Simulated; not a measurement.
# KI: further runs on a relaxed guess

Program: an electronic-structure code. Level of theory: DFT PBE, scalar-relativistic, plane waves, PAW, unless a step names another level. These are calculated values, not measurements.

### Step 1. The structure to begin with

Symmetry: Cmmm, No. 65, orthorhombic system. The conventional cell has a = 6.920 Å, b = 6.931 Å, c = 23.800 Å, α = 90.00°, β = 90.00°, γ = 90.00°. Around K (site symmetry mmm) lie 4 I at 3.46 to 3.47 Å. I (site symmetry mmm) has 4 K at 3.46 to 3.47 Å as nearest neighbours.

Structure file:

```
K I
1.0
     4.88733    0.30662    0.00000
    -0.31472    4.88682    0.00000
     0.00000    0.00000   23.80000
K I
1 1
Cartesian
  0.0000 0.0000 7.0000
  2.2863 2.5967 7.0000
```

It is the end of an earlier relaxation with the same method, from an invented guess; it needn't be the stable form of this composition. At a tolerance of 0.02 Å it has layer group p4/mmm (No. 61); it has 11.99 Å²/atom, an uncorrected energy of -1.37 eV/atom over the elements.

Only a and b are periodic; c spans vacuum, so the box's volume, pressure and space group aren't properties of the sheet.

### Step 2. Electronic structure at the relaxed geometry

input.yaml reads:

```yaml
crystal:
  lattice:
    - [4.8873333051, 0.3066209021, 0.0]
    - [-0.3147211733, 4.8868183715, 0.0]
    - [0.0, 0.0, 23.8]
  atoms:
    - { symbol: K, position: [0.0, 0.0, 0.2941176471] }
    - { symbol: I, position: [0.5, 0.5, 0.2941176471] }
  periodic: [true, true, false]
basis:
  ecutwfc: 420
kpoints:
  mp_grid: { grid: [6, 6, 1] }
  band_path:
    path: [[0.0, 0.0, 0.0], [-0.5, 0.5, 0.0], [-0.49917263, 0.50082737, 0.0]]
    npoints: 14
hamiltonian:
  xc: pbe
scf:
  occupations: { method: gaussian, width: 0.02 }
  n_extra_bands: 6
output:
  forces: true
  stress: true
  eigenvalues: true
  populations: true
  dos: { projected: true, de: 0.02, nscf_kmesh: { grid: [9, 9, 1] } }
  bader: true
```

Command:

```bash
$ dft run input.yaml --threads 1 --pin off --max-ram 2048MiB --backend cpu --events-out ev --progress --plain --runs-dir out
```

**Question.** How long does this run take on 1 thread of Intel Xeon 6975P-C (Granite Rapids), shared host, and how much memory does it need?

About 26 s, with a peak of 0.65 GiB.
